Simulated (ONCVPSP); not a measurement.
**Pseudopotential generation for Ga: ONCV, PBEsol**

Aim: build the potential from the settings below, then test how well it stands in for the atom: other configurations, scattering, ghost states and the plane-wave cutoff that it needs.

Program: ONCVPSP 4.0.1.1 (patched build). Reference atom: PBEsol, scalar-relativistic, spherical and spin-unpolarised. All values are calculated.

## 1. Settings

The settings as typed:

| Quantity | Value |
| --- | --- |
| element | gallium (Ga, Z = 31) |
| type | optimised norm-conserving Vanderbilt (ONCV) |
| frozen core | [Ar] |
| valence charge | 13 |
| reference configuration | 3d10 4s2 4p1 |
| partial waves | 4s: rc 1.45 bohr, ncon 3, nbas 7, qcut 5 1/bohr, 2 projectors, debl 1 Ha; 4p: rc 2.30 bohr, ncon 5, nbas 9, qcut 3.1 1/bohr, 1 projector; 3d: rc 1.10 bohr, ncon 5, nbas 9, qcut 14.7 1/bohr, 2 projectors, debl 2.1 Ha |
| local potential | polynomial inside 0.95 bohr (lpopt 1, dvloc0 2 Ha) |
| core correction | Teter function, fcfact 4.5, rcfact 1.4 |

The nodes and maxima of the atom's own shells, from an earlier all-electron run, set the scale for the radii.

All-electron outer shells of the reference configuration (PBEsol, scalar-relativistic, ld1.x):

| shell | level (eV) | outermost node (bohr) | outermost maximum (bohr) |
| --- | --- | --- | --- |
| 3s | -147.78 | 0.27 | 0.56 |
| 3p | -98.68 | 0.24 | 0.56 |
| 3d | -19.16 | – | 0.53 |
| 4s | -8.96 | 0.81 | 1.90 |
| 4p | -2.57 | 0.87 | 2.53 |

## 2. Generation

Ga.dat

```
# ATOM AND REFERENCE CONFIGURATION
# atsym  z   nc   nv     iexc    psfile
  Ga 31.00    5    3  -116133      upf
#
#   n    l    f
    1    0    2.00
    2    0    2.00
    2    1    6.00
    3    0    2.00
    3    1    6.00
    3    2   10.00
    4    0    2.00
    4    1    1.00
#
# PSEUDOPOTENTIAL AND OPTIMIZATION
# lmax
    2
#
#   l,   rc,      ep,       ncon, nbas, qcut
    0    1.45    0.00    3    7    5.00
    1    2.30    0.00    5    9    3.10
    2    1.10    0.00    5    9   14.70
#
# LOCAL POTENTIAL
# lloc, lpopt,  rc(5),   dvloc0
    4    1    0.95    2.00
#
# VANDERBILT-KLEINMAN-BYLANDER PROJECTORs
# l, nproj, debl
    0    2    1.00
    1    1    2.80
    2    2    2.10
#
# MODEL CORE CHARGE
# icmod, fcfact, rcfact
    3    4.50    1.40
#
# LOG DERIVATIVE ANALYSIS
# epsh1, epsh2, depsh
   -2.00    5.00    0.02
#
# OUTPUT GRID
# rlmax, drl
    6.00    0.01
#
# TEST CONFIGURATIONS
# ncnf
    4
# nvcnf
#   n    l    f
    3
    3    2   10.00
    4    0    2.00
    4    1    0.00
#
    3
    3    2   10.00
    4    0    1.00
    4    1    0.00
#
    3
    3    2   10.00
    4    0    0.00
    4    1    0.00
#
    3
    3    2   10.00
    4    0    2.00
    4    1    0.50
#
```

The run is started by

```sh
$ oncvpsp.x < Ga.dat > Ga.out
```

What the program wrote to Ga.out (without the consistency checks and plot data):

```text
ONCVPSP  (Optimized Norm-Conservinng Vanderbilt PSeudopotential)
scalar-relativistic version 4.0.1.1, modified

#   n    l    f        energy (Ha)
    1    0    2.00    -3.7561965E+02
    2    0    2.00    -4.6348649E+01
    2    1    6.00    -4.0359209E+01
    3    0    2.00    -5.4307204E+00
    3    1    6.00    -3.6264969E+00
    3    2   10.00    -7.0419174E-01
    4    0    2.00    -3.2937413E-01
    4    1    1.00    -9.4479440E-02

Reference configufation results
  iterations    32
  all-electron total energy (Ha)   -1.94245904D+03

Begin loop to  construct optimized pseudo wave functions
and semi-local pseudopoentials for all angular momenta

   Wellstate for l =  0  n =  5
     eigenvalue =   0.6706
     asymptotic potential =   1.1706
     half-point radius =  3.9844

Calculating optimized projector #   1

 for l=   0

    Fraction of norm inside rc  0.140709
    Optimizing pswf for qcut=   4.99 a_B^-1,  ecut=  12.45 Ha
    Residual kinetic energy error=  1.53D-04 Ha

    Energy error per electron        Cutoff
         Ha          eV             Ha
         0.01000     0.27211        4.90
         0.00100     0.02721        7.40
         0.00010     0.00272       24.94
         0.00001     0.00027      110.74

Calculating optimized projector #   2

 for l=   0

    Fraction of norm inside rc  0.103038
    Optimizing pswf for qcut=   4.99 a_B^-1,  ecut=  12.45 Ha
    Residual kinetic energy error=  4.86D-04 Ha

    Energy error per electron        Cutoff
         Ha          eV             Ha
         0.01000     0.27211        6.87
         0.00100     0.02721       10.76
         0.00010     0.00272       60.69
         0.00001     0.00027      107.15

Calculating optimized projector #   1

 for l=   1

    Fraction of norm inside rc  0.251879
    Optimizing pswf for qcut=   3.09 a_B^-1,  ecut=   4.79 Ha
    Residual kinetic energy error=  6.12D-04 Ha

    Energy error per electron        Cutoff
         Ha          eV             Ha
         0.01000     0.27211        1.37
         0.00100     0.02721        2.94
         0.00010     0.00272       22.50
         0.00001     0.00027       45.39

   Wellstate for l =  2  n =  5
     eigenvalue =   1.3958
     asymptotic potential =   1.8958
     half-point radius =  4.2077

Calculating optimized projector #   1

 for l=   2

    Fraction of norm inside rc  0.795804
    Optimizing pswf for qcut=  14.70 a_B^-1,  ecut= 108.06 Ha
    Residual kinetic energy error=  2.48D-05 Ha

    Energy error per electron        Cutoff
         Ha          eV             Ha
         0.01000     0.27211       78.66
         0.00100     0.02721       91.94
         0.00010     0.00272      101.49
         0.00001     0.00027      163.28

Calculating optimized projector #   2

 for l=   2

    Fraction of norm inside rc  0.040309
    Optimizing pswf for qcut=  14.70 a_B^-1,  ecut= 108.06 Ha
    Residual kinetic energy error=  9.88D-06 Ha

    Energy error per electron        Cutoff
         Ha          eV             Ha
         0.01000     0.27211       66.27
         0.00100     0.02721       83.85
         0.00010     0.00272       97.01
         0.00001     0.00027      108.79

Construct Vanderbilt / Kleinmman-Bylander projectors

B matrix Hermiticity error, ll=   0
   1   2    4.5090E-05

  Orthonormal projector coefficients -2.4665E+02  3.5373E+00

B matrix Hermiticity error, ll=   2
   1   2   -2.3017E-04

  Orthonormal projector coefficients -2.1662E+01 -5.9335E+00

Model core correction analysis
  based on d2Exc/dn_idn_j

d2excae - all-electron derivatives

   -3.043060D-02   -6.147932D-03   -2.484510D-03
   -6.147153D-03   -3.283828D-02   -2.472083D-02
   -2.484224D-03   -2.471605D-02   -2.958694D-02

d2excps - pseudofunction derivatives with no core correction

   -4.912443D-02   -6.580811D-03   -2.575954D-03
   -6.579960D-03   -3.343092D-02   -2.485991D-02
   -2.575688D-03   -2.485545D-02   -2.959380D-02

rms 2nd derivative error    6.238243E-03

rmatch, rhocmatch    0.5097   54.6504

Teter function model core charge with specified parameters

d2excps - pseudofunction derivatives with core correction

   -3.777328D-02   -6.545799D-03   -2.555375D-03
   -6.544945D-03   -3.343009D-02   -2.485967D-02
   -2.555107D-03   -2.485521D-02   -2.959375D-02

rms 2nd derivative error    2.463747E-03

Pseudoatom total energy  -76.387154

Diagnostic tests using Vanderbilt-Kleinman-Bylander pseudopotentials
  1 or more projectors used as specified by nproj input data

   l    rcore       rmatch      e in        delta e   norm test  slope test

   0   1.4519697   1.4960546  -0.3293741  -0.0000531   0.9999128   1.0002699
run_diag: lschvkbbe ERROR   2   1   0  60  6.70625879E-01  5.53563291E-01
   0   1.4519697   1.4960546   0.6706259  -0.1170626   0.0548660   0.0948254

   1   2.3014527   2.3713298  -0.0944794   0.0000001   1.0000013   0.9999918

   2   1.1026824   1.1361622  -0.7041917  -0.0000109   1.0001839   1.0002042
   2   1.1026824   1.1361622   1.3958083   0.0000143   1.0003720   1.0003720

 Testing for bound ghosts
   n   l    E NL Schr. Eq   E Basis Diag.   E Cutoff

       0                     -205.243531    123.00  WARNING - GHOST(-)
   1   0       -0.329427       -0.290954    123.00

   2   1       -0.094479       -0.082876     56.77

   3   2       -0.704203       -0.701156    364.73

 Testing for highly-localized positive-energy ghosts
       l    <radius>/rc     E Basis Diag.   E Cutoff

       0        0.439825        2.179542    123.00  WARNING - GHOST(+)

       0        0.663092       78.801162    123.00  WARNING - GHOST(+)

Test configuration 0

   n   l     f        eae           eps        diff
   1   0  2.0000 -375.61965393
   2   0  2.0000  -46.34864928
   2   1  6.0000  -40.35920948
   3   0  2.0000   -5.43072042
   3   1  6.0000   -3.62649692
   3   2 10.0000   -0.70419174   -0.70420269   -1.09D-05
   4   0  2.0000   -0.32937413   -0.32942723   -5.31D-05
   4   1  1.0000   -0.09447944   -0.09447936    8.03D-08

    Total energies and differences
      AE_ref= -1.94245904D+03  AE_tst= -1.94245904D+03  dif=  0.00D+00
      PS_ref= -7.63871540D+01  PS_tst= -7.63871540D+01  dif=  2.00D-12
      PSP excitation error= -2.00D-12

Test configuration 1

   n   l     f        eae           eps        diff
   1   0  2.0000 -375.92733777
   2   0  2.0000  -46.65355864
   2   1  6.0000  -40.66447422
   3   0  2.0000   -5.73608184
   3   1  6.0000   -3.93199529
   3   2 10.0000   -1.00907077   -1.00809811    9.73D-04
   4   0  2.0000   -0.60131681   -0.60156066   -2.44D-04

    Total energies and differences
      AE_ref= -1.94245904D+03  AE_tst= -1.94225032D+03  dif=  2.09D-01
      PS_ref= -7.63871540D+01  PS_tst= -7.61783625D+01  dif=  2.09D-01
      PSP excitation error= -6.41D-05

Test configuration 2

   n   l     f        eae           eps        diff
   1   0  2.0000 -376.37605627
   2   0  2.0000  -47.09223196
   2   1  6.0000  -41.10399110
   3   0  2.0000   -6.17882276
   3   1  6.0000   -4.37474556
   3   2 10.0000   -1.44746884   -1.44293305    4.54D-03
   4   0  1.0000   -0.95668758   -0.95697751   -2.90D-04

    Total energies and differences
      AE_ref= -1.94245904D+03  AE_tst= -1.94147356D+03  dif=  9.85D-01
      PS_ref= -7.63871540D+01  PS_tst= -7.54011832D+01  dif=  9.86D-01
      PSP excitation error= -4.89D-04

Test configuration 3

psatom: WARNING lschvkbb convergence error n,l,iter=   2   1   4
ea(ii),et,emin,emax -1.028500E-01 -1.131350E-01 -1.131350E-01 -1.131350E-01
run_config: WARNING for fully non-local PS atom, stg. 1
 WARNING no output for configuration 4

Test configuration 4

   n   l     f        eae           eps        diff
   1   0  2.0000 -375.76202856
   2   0  2.0000  -46.49009673
   2   1  6.0000  -40.50078163
   3   0  2.0000   -5.57232879
   3   1  6.0000   -3.76816382
   3   2 10.0000   -0.84569045   -0.84524112    4.49D-04
   4   0  2.0000   -0.45774685   -0.45782426   -7.74D-05
   4   1  0.5000   -0.20636738   -0.20638183   -1.45D-05

    Total energies and differences
      AE_ref= -1.94245904D+03  AE_tst= -1.94238455D+03  dif=  7.45D-02
      PS_ref= -7.63871540D+01  PS_tst= -7.63126545D+01  dif=  7.45D-02
      PSP excitation error= -9.58D-06
```

Run time: 4.3 s. Hardware: 1 thread of Neoverse-V1, shared host.

Partial waves on a coarse radial grid (AE all-electron, PS pseudo):

| r (bohr) | 4s AE | 4s PS |
| --- | --- | --- |
| 0.115 | 0.1644 | 0.0062 |
| 0.230 | 0.0715 | 0.0166 |
| 0.345 | -0.1913 | 0.0356 |
| 0.460 | -0.3117 | 0.0663 |
| 0.575 | -0.2791 | 0.1098 |
| 0.690 | -0.1577 | 0.1653 |
| 0.805 | -0.0018 | 0.2314 |
| 0.920 | 0.1557 | 0.3052 |
| 1.035 | 0.2981 | 0.3822 |
| 1.150 | 0.4186 | 0.4568 |
| 1.265 | 0.5153 | 0.5265 |
| 1.380 | 0.5896 | 0.5904 |
| 1.495 | 0.6437 | 0.6438 |
| 1.610 | 0.6804 | 0.6804 |
| 1.725 | 0.7024 | 0.7024 |
| 1.840 | 0.7122 | 0.7122 |
| 1.955 | 0.7120 | 0.7120 |
| 2.070 | 0.7037 | 0.7037 |
| 2.185 | 0.6891 | 0.6891 |
| 2.300 | 0.6697 | 0.6696 |
| 2.415 | 0.6465 | 0.6465 |
| 2.530 | 0.6206 | 0.6206 |
| 2.645 | 0.5929 | 0.5929 |
| 2.760 | 0.5641 | 0.5641 |
| 2.875 | 0.5347 | 0.5347 |
| 2.990 | 0.5052 | 0.5051 |

Densities times 4π (e/bohr³); a dash where the program caps the true core:

| r (bohr) | pseudo valence | true core | model core |
| --- | --- | --- | --- |
| 0.115 | 1.905 | – | 226.5 |
| 0.345 | 48.98 | 103.2 | 115.4 |
| 0.575 | 44.7 | 43.4 | 26.98 |
| 0.805 | 14.73 | 13.67 | 2.054 |
| 1.035 | 5.573 | 3.408 | 0.004298 |
| 1.265 | 2.482 | 0.7983 | 0.003159 |
| 1.495 | 1.297 | 0.1856 | 0.0001424 |
| 1.725 | 0.7745 | 0.04355 | 2.249e-05 |
| 1.955 | 0.5009 | 0.01038 | 2.31e-05 |
| 2.185 | 0.3379 | 0.002511 | 0 |
| 2.415 | 0.2331 | 0.000616 | 0 |
| 2.645 | 0.1628 | 0.0001532 | 0 |
| 2.875 | 0.1145 | 3.854e-05 | 0 |

## 3. The configuration tests of the same run

1 test gave no usable energy difference (3d10 4s0 4p0).

Energies count from the reference configuration 3d10 4s2 4p1; the error is all-electron less pseudo.

```tsv
valence configuration	charge	ΔE all-electron (eV)	error AE − PS (meV)
3d10 4s2 4p0	+1	5.680	-1.7
3d10 4s1 4p0	+2	26.816	-13
3d10 4s2 4p0.5	+0.5	2.027	-0.3
```

## 4. Logarithmic derivatives

Taken from the files of the generation run. The phase is arctan(r·R′/R) of the radial function R, unwrapped, with energies in Ha. A pole is an energy at which the radial function vanishes at the test radius. The pseudo phase is shifted by a multiple of π to meet the all-electron one at the reference energy. Levels narrower than the energy grid can be missing from the poles. The last column is the largest difference on the grid between −0.5 and +0.5 Ha.

| channel | radius (bohr) | reference (Ha) | poles AE | poles PS | window around the reference with phases within 0.05 rad (Ha) | largest difference near zero (rad) |
| --- | --- | --- | --- | --- | --- | --- |
| s | 1.47 | -0.33 | none | 2.18 | below 2.0 | 0.000 |
| p | 2.33 | -0.09 | 1.19 | 0.96, 2.26 | below 0.9 | 0.009 |
| d | 1.12 | -0.70 | 0.46 | 0.46 | the whole range | 0.000 |

Phases (rad) along the scan:

| E (Ha) | p AE | p PS | s AE | s PS |
| --- | --- | --- | --- | --- |
| -1.98 | 1.264 | 1.261 | 0.989 | 0.981 |
| -1.62 | 1.210 | 1.206 | 0.883 | 0.878 |
| -1.26 | 1.123 | 1.119 | 0.734 | 0.731 |
| -0.90 | 0.956 | 0.950 | 0.516 | 0.514 |
| -0.54 | 0.541 | 0.533 | 0.206 | 0.205 |
| -0.18 | -0.444 | -0.445 | -0.176 | -0.177 |
| 0.18 | -1.121 | -1.125 | -0.541 | -0.542 |
| 0.54 | -1.374 | -1.390 | -0.819 | -0.819 |
| 0.90 | -1.501 | -1.544 | -1.011 | -1.011 |
| 1.26 | -1.587 | -1.758 | -1.143 | -1.144 |
| 1.62 | -1.661 | -4.259 | -1.237 | -1.244 |
| 1.98 | -1.746 | -4.636 | -1.307 | -1.339 |
| 2.34 | -1.874 | -4.730 | -1.361 | -4.380 |
| 2.70 | -2.162 | -4.799 | -1.405 | -4.502 |
| 3.06 | -3.117 | -4.877 | -1.440 | -4.546 |
| 3.42 | -4.100 | -4.996 | -1.471 | -4.578 |
| 3.78 | -4.391 | -5.268 | -1.497 | -4.603 |
| 4.14 | -4.511 | -6.236 | -1.520 | -4.625 |
| 4.50 | -4.578 | -7.261 | -1.542 | -4.643 |
| 4.86 | -4.622 | -7.545 | -1.561 | -4.659 |

## 5. Convergence and ghost test

From the same output: the cutoffs (Ha) at which the residual kinetic energy of the hardest occupied pseudo-wave falls to 1 and 0.1 mHa per electron are 92 Ha and 101 Ha.

The program's own ghost test: GHOST(-) flagged for s at -5585.0 eV; GHOST(+) flagged for s at 59.3 eV, s at 2144.3 eV.

Cutoff (Ha) at which the first wave of each channel reaches a given error (Ha per electron):

| error | s | p | d |
| --- | --- | --- | --- |
| 1.0e-02 | 4.9 | 1.4 | 78.7 |
| 3.2e-03 | 6.3 | 1.8 | 85.5 |
| 1.0e-03 | 7.4 | 2.9 | 91.9 |
| 3.2e-04 | 8.9 | 6.7 | 96.8 |
| 1.0e-04 | 24.9 | 22.5 | 101.5 |
| 3.2e-05 | 80.5 | 40.6 | 107.5 |
| 1.0e-05 | 110.7 | 45.4 | 163.3 |

## 6. Outcome

```
                                                quantity                                        value
  cutoffs for 1 and 0.1 mHa per electron, occupied waves                             92 Ha and 101 Ha
                                            bound ghosts                             s at -5584.96 eV
                                          GHOST(+) flags                     s at 59 eV, s at 2144 eV
                            largest test error (AE − PS)  -13 meV, for 3d10 4s1 4p0 (1 test unsolved)
largest phase difference near zero energy, channels read                                    0.009 rad
 rms error of d²Exc/dn², without and with the model core                            6.24 and 2.46 mHa
```

**Reading.** A bound ghost (s) makes it unfit for use: electrons can fall into a state that the atom doesn't have. By total energies transferability is good where solved: the largest error is 13 meV on 26.8 eV, for 3d10 4s1 4p0. Atomic tests can pass in spite of a ghost, since they solve only for the levels asked. Of the tests 1 gave no usable energy difference, which is a warning in itself. It counts as very hard, with 92 Ha needed at the looser tolerance. At the looser tolerance the 3d wave is the slowest; 4s needs 7 Ha. Near zero energy the phases of the channels with partial waves agree within 0.009 rad. The pseudo curves have poles with no partner nearby in the atom's: s at 2.18 Ha, p at 2.26 Ha. At positive energy that is a spurious or a displaced resonance. The program also flags highly localised states, GHOST(+) (s). All of this concerns the isolated atom, not yet a solid.
